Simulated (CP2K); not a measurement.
**H2Se (hydrogen selenide): GFN2-xTB**

Aim: the vertical electron affinity of H2Se (hydrogen selenide) at GFN2-xTB, from 2 runs. 

Program for the calculation: CP2K 2026.2.

2 further runs of the same task are left out: 2 set aside as unsound or not needed.

### Step 1. The structure to begin with

H2Se has 3 atoms, charge 0, and is taken as a singlet. SMILES: `[SeH2]`. The shape comes from GFN2-xTB, which is rough for such elements, and wasn't checked as a minimum.

Bond lengths: Se1–H2 1.438 Å, Se1–H3 1.438 Å. Angles: H2–Se1–H3 91.2°.

### Step 2. Energy and gradient at GFN2-xTB

The input, mol.inp:

```
&FORCE_EVAL
    METHOD QUICKSTEP
    &DFT
        &QS
            METHOD XTB
            EPS_DEFAULT 1.0E-10
            &XTB
                GFN_TYPE TBLITE
                &TBLITE
                    METHOD GFN2
                &END
                CHECK_ATOMIC_CHARGES F
            &END
        &END
        ! isolated system
        &POISSON
            PERIODIC NONE
            POISSON_SOLVER ANALYTIC
        &END
        &SCF
            SCF_GUESS ATOMIC
            EPS_SCF 1.0E-07
            MAX_SCF 150
            ADDED_MOS 8
            &DIAGONALIZATION
                ALGORITHM STANDARD
            &END
            &MIXING
                METHOD DIRECT_P_MIXING
                ALPHA 0.4
            &END
            &SMEAR ON
                METHOD FERMI_DIRAC
                ELECTRONIC_TEMPERATURE [K] 300
            &END
        &END
        &PRINT
            &MOMENTS
                PERIODIC F
                REFERENCE COM
                MAX_MOMENT 1
            &END
            &MO ON
                ENERGIES T
                OCCUPATION_NUMBERS T
                NDIGITS 6
                &EACH
                    QS_SCF 0
                &END
                ADD_LAST NUMERIC
            &END
            &HIRSHFELD OFF
            &END
        &END
    &END
    &SUBSYS
        &CELL
            ABC 11.1 11.9 10.7
            PERIODIC NONE
        &END
        &COORD
            Se     6.122135     5.545860     5.695325
            H      5.616675     6.885900     5.561525
            H      4.977865     5.014100     5.004675
        &END
    &END
    ! extra output
    &PRINT
        &FORCES ON
        &END
    &END
&END

&GLOBAL
    PROJECT mol
    RUN_TYPE ENERGY_FORCE
    PRINT_LEVEL MEDIUM
&END
```

The run is started by

```sh
OMP_NUM_THREADS=1 cp2k.psmp -i mol.inp -o mol.out
```

The log of the run:

```text
CP2K| version string:                                       CP2K version 2026.2
[...]
 GLOBAL| Method name                                                        CP2K
[...]
 GLOBAL| Run type                                                   ENERGY_FORCE
[...]
                             - Atoms:                                          3
[...]
                             - Spherical basis functions:                     11
[...]
 Number of electrons:                                                          8
[...]
  *** SCF run converged in     9 steps ***
[...]
  Fermi energy:                                                -0.26567764492849
[...]
 TB_DIPOLE| Moment [Debye]         -1.27041439       0.62244428      -0.63488666
 TB_DIPOLE| Derivative [a.u.]       0.00000000       0.00000000       0.00000000
[...]
 ENERGY| Total FORCE_EVAL ( QS ) energy [hartree]             -4.179392646253897
 FORCES| Atomic forces [hartree/bohr]
 FORCES|   Atom     x               y               z               |f|
 FORCES|      1 -4.81241522E-04  2.34062599E-04 -2.40686778E-04   5.86778347E-04
 FORCES|      2  2.17772949E-04 -1.81757333E-04  1.00668537E-04   3.00989933E-04
 FORCES|      3  2.63468574E-04 -5.23052660E-05  1.40018241E-04   3.02913582E-04
 FORCES| Sum    -6.93889390E-18 -8.69394617E-18  2.14129929E-18
 FORCES| Total atomic force                                       1.13277584E-17
[...]
```

Wall time 0.46 s (1 thread of Arm Neoverse N1, shared host); peak memory 0.14 GiB.

### Step 3. The doublet anion at the same level

The input, mol.inp:

```
&GLOBAL
  PROJECT_NAME mol
  RUN_TYPE ENERGY_FORCE
  PRINT_LEVEL MEDIUM
&END

&FORCE_EVAL
  METHOD Quickstep
  &DFT
    CHARGE -1
    MULTIPLICITY 2
    UKS T
    &QS
      METHOD XTB
      EPS_DEFAULT 1.0E-10
      &XTB
        GFN_TYPE TBLITE
        &TBLITE
          METHOD GFN2
        &END
        CHECK_ATOMIC_CHARGES F
      &END
    &END
    # no periodic images
    &POISSON
      PERIODIC NONE
      POISSON_SOLVER ANALYTIC
    &END
    &SCF
      SCF_GUESS ATOMIC
      EPS_SCF 1.0E-07
      MAX_SCF 150
      ADDED_MOS 8
      &DIAGONALIZATION
        ALGORITHM STANDARD
      &END
      &MIXING
        METHOD DIRECT_P_MIXING
        ALPHA 0.4
      &END
      &SMEAR ON
        METHOD FERMI_DIRAC
        ELECTRONIC_TEMPERATURE [K] 300
      &END
    &END
    &PRINT
      &MOMENTS
        PERIODIC F
        REFERENCE COM
        MAX_MOMENT 1
      &END
      &MO ON
        ENERGIES T
        OCCUPATION_NUMBERS T
        NDIGITS 6
        &EACH
          QS_SCF 0
        &END
        ADD_LAST NUMERIC
      &END
      &HIRSHFELD OFF
      &END
    &END
  &END
  &SUBSYS
    &CELL
      ABC 11.1 11.9 10.7
      PERIODIC NONE
    &END
    &COORD
      Se     6.122135     5.545860     5.695325
      H      5.616675     6.885900     5.561525
      H      4.977865     5.014100     5.004675
    &END
  &END
  # extra output
  &PRINT
    &FORCES ON
    &END
  &END
&END
```

The run is started by

```sh
OMP_NUM_THREADS=1 cp2k.psmp mol.inp > mol.out
```

The log of the run:

```text
CP2K| version string:                                       CP2K version 2026.2
[...]
 GLOBAL| Method name                                                        CP2K
[...]
 GLOBAL| Run type                                                   ENERGY_FORCE
[...]
 *** WARNING in qs_environment.F:2191 :: More ADDED_MOs requested for beta ***
 *** spin than available.                                                  ***
[...]
                             - Atoms:                                          3
[...]
                             - Spherical basis functions:                     11
[...]
 Number of electrons:                                                          5
[...]
  *** SCF run converged in    10 steps ***
[...]
  Fermi energy:                                                -0.01121296253228
[...]
 TB_DIPOLE| Moment [Debye]         -0.90453048       0.44320342      -0.45203427
 TB_DIPOLE| Derivative [a.u.]       0.00000000       0.00000000       0.00000000
[...]
 ENERGY| Total FORCE_EVAL ( QS ) energy [hartree]             -4.305169342602305
 FORCES| Atomic forces [hartree/bohr]
 FORCES|   Atom     x               y               z               |f|
 FORCES|      1  8.09423201E-02 -3.96573867E-02  4.04508036E-02   9.87959261E-02
 FORCES|      2 -3.39778187E-02  3.88550036E-02 -1.45651697E-02   5.36315918E-02
 FORCES|      3 -4.69645013E-02  8.02383103E-04 -2.58856339E-02   5.36318398E-02
 FORCES| Sum    -1.38777878E-17  6.93889390E-18 -3.46944695E-18
 FORCES| Total atomic force                                       1.58990033E-17
[...]
```

It took 0.46 s on 1 thread of Arm Neoverse N1, shared host; peak memory 0.14 GiB.

### Step 4. What came out

At GFN2-xTB:

| quantity | value |
| --- | --- |
| singlet H2Se: total energy | -4.17939 Eh |
| singlet H2Se: dipole moment (from atomic charges alone) | 1.55 D |
| singlet H2Se: HOMO energy | -10.67 eV |
| singlet H2Se: LUMO energy | -6.32 eV |
| singlet H2Se: HOMO–LUMO gap | 4.36 eV |
| singlet H2Se: largest force on an atom | 0.030 eV/Å |
| doublet anion: total energy | -4.30517 Eh |
| doublet anion: HOMO energy (highest over α and β) | -0.58 eV |
| doublet anion: LUMO energy (lowest over α and β) | -0.03 eV |
| doublet anion: largest force on an atom | 5.080 eV/Å |
| vertical electron affinity (to the doublet anion) | 3.423 eV |

In words: At fixed nuclei the extra electron is bound by 3.42 eV (330 kJ/mol). A minimal valence basis can't be trusted even for the sign of an electron affinity. xTB total energies overstate such differences by several eV unless an empirical shift is taken off; none is applied here. The dipole (singlet H2Se) comes from point charges on the atoms alone, without atomic dipoles, so it is partial.
